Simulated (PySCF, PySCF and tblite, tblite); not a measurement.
# C6H13N: conformers and averaged spectra, part 2 of 2

PySCF and tblite. Atoms count from 0. The steps go on from the part before.

## (6) Shieldings, conformer 3: B3LYP/pcSseg-1 in chloroform

Job settings and geometry (Å):

```
{"job": {"xc": "B3LYP", "basis": "pcSseg-1", "solvent": "chloroform", "kind": "nmr", "pop": false}, "charge": 0, "multiplicity": 1}
N      2.030202    -0.153584     0.637265
C      1.197791     0.118580    -0.524148
C      0.370775    -1.123611    -0.871969
C     -0.767418    -1.360945     0.117795
C     -1.665158    -0.131442     0.217052
C     -0.848038     1.089058     0.628325
C      0.272687     1.341328    -0.376635
H      1.452143    -0.358827     1.444467
H      2.594714     0.658682     0.861951
H      1.893274     0.312808    -1.352035
H      1.034784    -1.988686    -0.888562
H     -0.047003    -0.993319    -1.872391
H     -1.352983    -2.223969    -0.206224
H     -0.358460    -1.595900     1.102760
H     -2.129997     0.057321    -0.753641
H     -2.462847    -0.308543     0.941978
H     -0.426796     0.926303     1.624177
H     -1.491944     1.969608     0.686820
H      0.863476     2.208824    -0.068204
H     -0.164351     1.566993    -1.351818
```

Output:

```text
coarse grid: 15640 points
cycle   1  E = -291.0639162894  dE =  6.846e-01  |g| = 5.461e-01  |ddm| = 3.855e+00
cycle   2  E = -291.0199504379  dE =  4.397e-02  |g| = 7.047e-01  |ddm| = 1.146e+00
cycle   3  E = -291.1406189198  dE = -1.207e-01  |g| = 5.552e-02  |ddm| = 6.773e-01
cycle   4  E = -291.1412235785  dE = -6.047e-04  |g| = 1.276e-02  |ddm| = 6.583e-02
cycle   5  E = -291.1412484829  dE = -2.490e-05  |g| = 7.357e-03  |ddm| = 1.589e-02
cycle   6  E = -291.1412608082  dE = -1.233e-05  |g| = 6.078e-04  |ddm| = 5.869e-03
cycle   7  E = -291.1412608747  dE = -6.644e-08  |g| = 2.718e-04  |ddm| = 7.121e-04
final grid: 148080 points
cycle   8  E = -291.1983762069  dE = -6.121e-05  |g| = 7.450e-03  |ddm| = 3.541e-02
cycle   9  E = -291.1983663095  dE =  9.897e-06  |g| = 9.810e-03  |ddm| = 1.519e-02
cycle  10  E = -291.1983901838  dE = -2.387e-05  |g| = 4.839e-04  |ddm| = 8.812e-03
cycle  11  E = -291.1983902327  dE = -4.890e-08  |g| = 8.812e-05  |ddm| = 6.519e-04
cycle  12  E = -291.1983902339  dE = -1.178e-09  |g| = 5.063e-05  |ddm| = 1.083e-04
cycle  13  E = -291.1983902345  dE = -5.786e-10  |g| = 4.432e-06  |ddm| = 3.725e-05
converged SCF energy = -291.1983902345

GIAO shielding tensors (ppm)
atom      isotropic    diamagn.    paramagn.     s11        s22        s33       span
  0 N      219.234     318.218     -98.984    176.517    219.095    262.089     85.572
  1 C      130.275     244.896    -114.621    114.876    128.081    147.867     32.991
  2 C      144.956     245.720    -100.764    135.196    144.969    154.702     19.506
  3 C      156.741     246.601     -89.860    146.479    154.607    169.137     22.658
  4 C      150.147     246.827     -96.680    145.830    150.714    153.897      8.067
  5 C      157.559     246.896     -89.337    146.022    155.189    171.467     25.445
  6 C      140.927     247.454    -106.527    128.207    140.873    153.702     25.494
  7 H       30.193      33.741      -3.548     23.972     29.898     36.708     12.736
  8 H       31.160      31.767      -0.607     24.593     27.312     41.575     16.982
  9 H       28.778      30.908      -2.130     24.608     27.302     34.425      9.817
 10 H       30.044      29.874       0.170     25.993     28.074     36.065     10.072
 11 H       30.228      31.129      -0.901     26.640     28.344     35.700      9.060
 12 H       30.283      29.338       0.945     25.357     28.088     37.404     12.046
 13 H       30.371      31.544      -1.173     27.089     29.154     34.870      7.781
 14 H       30.623      30.858      -0.236     27.083     28.653     36.133      9.050
 15 H       30.094      29.474       0.620     25.535     27.986     36.761     11.226
 16 H       30.182      31.838      -1.656     26.887     29.012     34.647      7.760
 17 H       30.317      29.730       0.587     25.364     28.127     37.459     12.095
 18 H       30.361      31.413      -1.052     26.397     28.528     36.160      9.763
 19 H       30.221      31.884      -1.663     27.156     28.046     35.462      8.306
```

It took 15 s on 1 thread of AMD EPYC 9R45, shared host; peak memory 1.1 GiB.

This run: HOMO -6.43 eV, LUMO 1.09 eV; dipole 1.52 D.

## (7) Shieldings, conformer 4: B3LYP/pcSseg-1 in chloroform

Job settings and geometry (Å):

```
{"job": {"xc": "B3LYP", "basis": "pcSseg-1", "solvent": "chloroform", "kind": "nmr", "pop": false}, "charge": 0, "multiplicity": 1}
N      1.429718     0.599471    -1.228163
C      1.232537     0.180574     0.153377
C      0.246846     1.132006     0.837554
C     -1.124005     1.063589     0.172896
C     -1.666077    -0.360628     0.217887
C     -0.696588    -1.304482    -0.484584
C      0.676023    -1.245823     0.177381
H      2.087713    -0.017276    -1.692240
H      1.806491     1.540587    -1.260154
H      2.181159     0.191956     0.728688
H      0.632906     2.153229     0.790711
H      0.163208     0.852508     1.890100
H     -1.812160     1.746858     0.675275
H     -1.023570     1.375206    -0.867214
H     -1.792703    -0.672389     1.258081
H     -2.643880    -0.402757    -0.266334
H     -0.594936    -1.001850    -1.527249
H     -1.076575    -2.328003    -0.455886
H      1.367322    -1.916253    -0.339049
H      0.601424    -1.575844     1.215887
```

Output:

```text
coarse grid: 15640 points
cycle   1  E = -291.0599821434  dE =  6.986e-01  |g| = 5.584e-01  |ddm| = 3.869e+00
cycle   2  E = -291.0017877458  dE =  5.819e-02  |g| = 7.546e-01  |ddm| = 1.190e+00
cycle   3  E = -291.1400032196  dE = -1.382e-01  |g| = 5.148e-02  |ddm| = 7.311e-01
cycle   4  E = -291.1404960142  dE = -4.928e-04  |g| = 1.561e-02  |ddm| = 6.140e-02
cycle   5  E = -291.1405374930  dE = -4.148e-05  |g| = 8.008e-03  |ddm| = 1.903e-02
cycle   6  E = -291.1405520189  dE = -1.453e-05  |g| = 7.364e-04  |ddm| = 6.767e-03
cycle   7  E = -291.1405521126  dE = -9.363e-08  |g| = 3.226e-04  |ddm| = 8.545e-04
final grid: 148080 points
cycle   8  E = -291.1979881613  dE = -6.394e-05  |g| = 7.663e-03  |ddm| = 4.129e-02
cycle   9  E = -291.1979765872  dE =  1.157e-05  |g| = 1.035e-02  |ddm| = 1.554e-02
cycle  10  E = -291.1980027918  dE = -2.620e-05  |g| = 5.375e-04  |ddm| = 9.259e-03
cycle  11  E = -291.1980028495  dE = -5.772e-08  |g| = 1.325e-04  |ddm| = 7.118e-04
cycle  12  E = -291.1980028522  dE = -2.648e-09  |g| = 7.996e-05  |ddm| = 1.885e-04
cycle  13  E = -291.1980028535  dE = -1.377e-09  |g| = 7.208e-06  |ddm| = 6.929e-05
cycle  14  E = -291.1980028535  dE = -7.958e-12  |g| = 2.911e-06  |ddm| = 6.831e-06
converged SCF energy = -291.1980028535

GIAO shielding tensors (ppm)
atom      isotropic    diamagn.    paramagn.     s11        s22        s33       span
  0 N      212.589     314.934    -102.345    162.969    237.167    237.632     74.663
  1 C      129.812     244.564    -114.752    117.728    125.663    146.044     28.316
  2 C      143.394     246.634    -103.240    135.261    142.500    152.422     17.161
  3 C      157.160     245.735     -88.574    148.229    154.361    168.892     20.663
  4 C      148.909     246.368     -97.459    144.265    150.222    152.239      7.974
  5 C      157.157     245.739     -88.582    148.208    154.367    168.898     20.690
  6 C      143.392     246.631    -103.239    135.239    142.492    152.445     17.206
  7 H       31.096      31.240      -0.144     24.013     28.785     40.491     16.478
  8 H       31.096      31.239      -0.143     24.013     28.783     40.492     16.479
  9 H       28.224      30.942      -2.718     23.502     26.747     34.422     10.920
 10 H       30.200      30.792      -0.592     26.143     28.358     36.099      9.957
 11 H       30.317      31.401      -1.085     27.356     28.009     35.584      8.228
 12 H       30.537      29.336       1.202     25.429     28.595     37.588     12.159
 13 H       29.461      30.725      -1.265     25.827     29.001     33.555      7.729
 14 H       30.617      30.600       0.017     27.055     28.747     36.048      8.993
 15 H       30.060      29.093       0.968     25.563     27.999     36.619     11.057
 16 H       29.461      30.727      -1.266     25.826     28.999     33.558      7.732
 17 H       30.537      29.340       1.198     25.431     28.594     37.587     12.156
 18 H       30.201      30.796      -0.595     26.144     28.359     36.100      9.955
 19 H       30.317      31.403      -1.086     27.356     28.009     35.585      8.230
```

Run time: 16 s. Hardware: 1 thread of AMD EPYC 9R45, shared host; peak memory 1.1 GiB.

This run: HOMO -6.37 eV, LUMO 1.11 eV; dipole 1.54 D.

## (8) The ensemble: properties at B3LYP/pcSseg-1 in chloroform

Job settings and geometry (Å):

```
{"job": {"study": "conf", "smiles": "NC1CCCCC1", "search": {"seed": 9384, "n_embed": 90, "ff_keep": 18, "window": 3.0, "nmax": 10, "temps": [150, 200, 250, 298.15, 400], "t_ref": 298.15, "order": 0.0005}, "level": {"nmr": {"xc": "B3LYP", "basis": "pcSseg-1", "solvent": "chloroform"}}, "kind": "conf"}, "charge": 0, "multiplicity": 1}
N      2.372396     0.686308     0.519001
C      1.120284     0.308453    -0.119218
C      0.635372    -1.103570     0.243915
C     -0.679001    -1.423650    -0.461201
C     -1.745524    -0.394969    -0.097983
C     -1.271912     1.010419    -0.457175
C      0.042471     1.328313     0.248135
H      2.265520     0.671312     1.528684
H      3.104413     0.026226     0.278552
H      1.295517     0.352734    -1.201605
H      0.492466    -1.163286     1.327180
H      1.396803    -1.837875    -0.034748
H     -0.519470    -1.412787    -1.542097
H     -1.015224    -2.425033    -0.182573
H     -2.675042    -0.621873    -0.624438
H     -1.947420    -0.446089     0.974752
H     -2.029961     1.743109    -0.172620
H     -1.128784     1.078934    -1.537994
H     -0.109541     1.308414     1.330371
H      0.391491     2.325589    -0.021973
```

Output:

```text
conformer  sym    E(xTB)   E(DFT)   G(298.15 K)  weight  dipole/D
    1     C1      0.000    0.000    0.000   0.5697    1.515
    2     Cs      0.981    0.142    0.378   0.3009    1.498
    3     C1      1.299    0.965    1.068   0.0939    1.521
    4     Cs      1.446    1.276    1.644   0.0355    1.544

mean shielding (ppm) by class
class atoms           150 K      200 K      250 K   298.15 K      400 K
  0 N  0            206.811    207.186    207.589    207.951    208.579
  1 C  1            124.204     124.41    124.636    124.841    125.201
  2 C  2,6          138.992    139.142    139.304    139.449    139.703
  3 C  3,5          151.161    151.372    151.603    151.812    152.178
  4 C  4             150.47    150.448    150.423    150.399    150.355
  5 H  7,8           30.947     30.941     30.935      30.93     30.921
  6 H  9             29.241     29.218     29.193     29.171     29.131
  7 H  10,18         30.855     30.832     30.807     30.785     30.745
  8 H  11,19         29.952     29.963     29.975     29.985     30.004
  9 H  12,17         30.502     30.498     30.493     30.488     30.481
 10 H  13,16          30.02     30.021     30.022     30.023     30.022
 11 H  14            30.141     30.158     30.176     30.193     30.222
 12 H  15              30.7     30.679     30.656     30.634     30.597
```

Wall time 65 s (1 thread of AMD EPYC 9R45, shared host). This counts the runs that the step sums up.

The search (ETKDG, MMFF94s, GFN2-xTB) embedded 90 structures, kept 9 distinct ones after the force field and 4 after xTB; 4 were carried on (window 3.0 kcal/mol at the search's own energies). Energies: B3LYP/pcSseg-1 in chloroform with D3(BJ).

The conformers at 298 K:

| no. | group | mirror pair | ΔE xTB | ΔE DFT | ΔG | weight (%) | μ (D) | H7–N0–C1–C2 (°) | A, B, C (GHz) |
| --- | --- | --- | --- | --- | --- | --- | --- | --- | --- |
| 1 | C1 | yes | 0.00 | 0.00 | 0.00 | 57.0 | 1.51 | -61 | 4.30, 2.23, 1.63 |
| 2 | Cs | no | 0.98 | 0.14 | 0.38 | 30.1 | 1.50 | 61 | 4.31, 2.25, 1.63 |
| 3 | C1 | yes | 1.30 | 0.96 | 1.07 | 9.4 | 1.52 | -62 | 3.59, 2.60, 1.97 |
| 4 | Cs | no | 1.45 | 1.28 | 1.64 | 3.6 | 1.54 | 180 | 3.55, 2.68, 2.03 |

Energies in kcal/mol. ΔG holds xTB vibrations and rotation, symmetry numbers and mirror pairs.

Weights (%) by temperature:

| no. | 150 K | 200 K | 250 K | 298 K | 400 K |
| --- | --- | --- | --- | --- | --- |
| 1 | 64.5 | 62.0 | 59.3 | 57.0 | 52.9 |
| 2 | 33.0 | 32.1 | 31.1 | 30.1 | 28.2 |
| 3 | 2.0 | 4.4 | 7.1 | 9.4 | 13.4 |
| 4 | 0.5 | 1.4 | 2.5 | 3.6 | 5.5 |

How the weights hang on the way they are made:

| scheme | 1 | 2 | 3 | 4 | mean μ (D) |
| --- | --- | --- | --- | --- | --- |
| DFT free energy | 57 | 30 | 9 | 4 | 1.51 |
| DFT energy, symmetry counted | 61 | 24 | 12 | 4 | 1.51 |
| DFT energy alone | 48 | 37 | 9 | 6 | 1.51 |
| xTB energy, symmetry counted | 80 | 8 | 9 | 3 | 1.51 |
| xTB free energy | 79 | 10 | 7 | 4 | 1.51 |
| lowest conformer only | 100 | 0 | 0 | 0 | 1.51 |
| equal weights | 25 | 25 | 25 | 25 | 1.52 |
| conformers found from three starts alone | 86 | 0 | 14 | 0 | 1.52 |

Shifts against references run at the same level (13C TMS 182.6, 1H TMS 31.81 ppm of shielding), by class of atoms, at 298 K:

| atoms | environment | no. 1 | no. 2 | no. 3 | average |
| --- | --- | --- | --- | --- | --- |
| C1 | sp3 CH bonded to N | 58.6 | 58.3 | 52.3 | 57.7 |
| C2, C6 | sp3 CH2 in a ring | 44.7 | 41.6 | 39.6 | 43.1 |
| C4 | sp3 CH2 in a ring | 32.2 | 31.9 | 32.4 | 32.2 |
| C3, C5 | sp3 CH2 in a ring | 32.0 | 30.6 | 25.4 | 30.7 |
| H9 | hydrogen on an sp3 CH bonded to N | 2.35 | 2.97 | 3.04 | 2.64 |
| H11, H19 | hydrogen on an sp3 CH2 in a ring | 1.93 | 1.76 | 1.59 | 1.83 |
| H13, H16 | hydrogen on an sp3 CH2 in a ring | 1.81 | 1.77 | 1.54 | 1.79 |
| H14 | hydrogen on an sp3 CH2 in a ring | 1.68 | 1.70 | 1.19 | 1.62 |
| H12, H17 | hydrogen on an sp3 CH2 in a ring | 1.31 | 1.30 | 1.51 | 1.33 |
| H15 | hydrogen on an sp3 CH2 in a ring | 1.08 | 1.13 | 1.72 | 1.18 |
| H10, H18 | hydrogen on an sp3 CH2 in a ring | 0.90 | 1.03 | 1.61 | 1.03 |
| H7, H8 | hydrogen on an amine nitrogen | 0.80 | 0.98 | 1.14 | 0.88 |
| N0 | amine nitrogen | 205.8 (σ) | 208.0 (σ) | 219.2 (σ) | 208.0 (σ) |

Effective distances for nuclear Overhauser effects, ⟨r⁻⁶⟩^(−1/6) over all pairs of two classes (Å): H14···H15 1.77; H10···H11 1.98; H12···H13 1.98; H9···H11 2.47; H12···H14 2.47; H13···H15 2.47; H7···H9 2.50; H13···H14 2.53.

## (9) Results

What follows sums up all 2 parts.

```
                                          quantity                                                value
                                        conformers  4; the first in weight is no. 1 (C1), 57 % at 298 K
                           root-mean-square dipole                                               1.51 D
averaged 13C shifts (B3LYP/pcSseg-1 in chloroform)                           57.7, 43.1, 32.2, 30.7 ppm
 averaged 1H shifts (B3LYP/pcSseg-1 in chloroform)   2.64, 1.83, 1.79, 1.62, 1.33, 1.18, 1.03, 0.88 ppm
```

**Reading.** Conformer 1 leads with 57 % at 298 K, and its share goes from 65 % at 150 K to 53 % at 400 K. Among conformers over 5 %, H10, H18 differ by 0.71 ppm, while the average moves by 0.11 ppm from 150 to 400 K. Protons on O, N, S or Se exchange and bind to solvent, so their values hold for the lone molecule only.
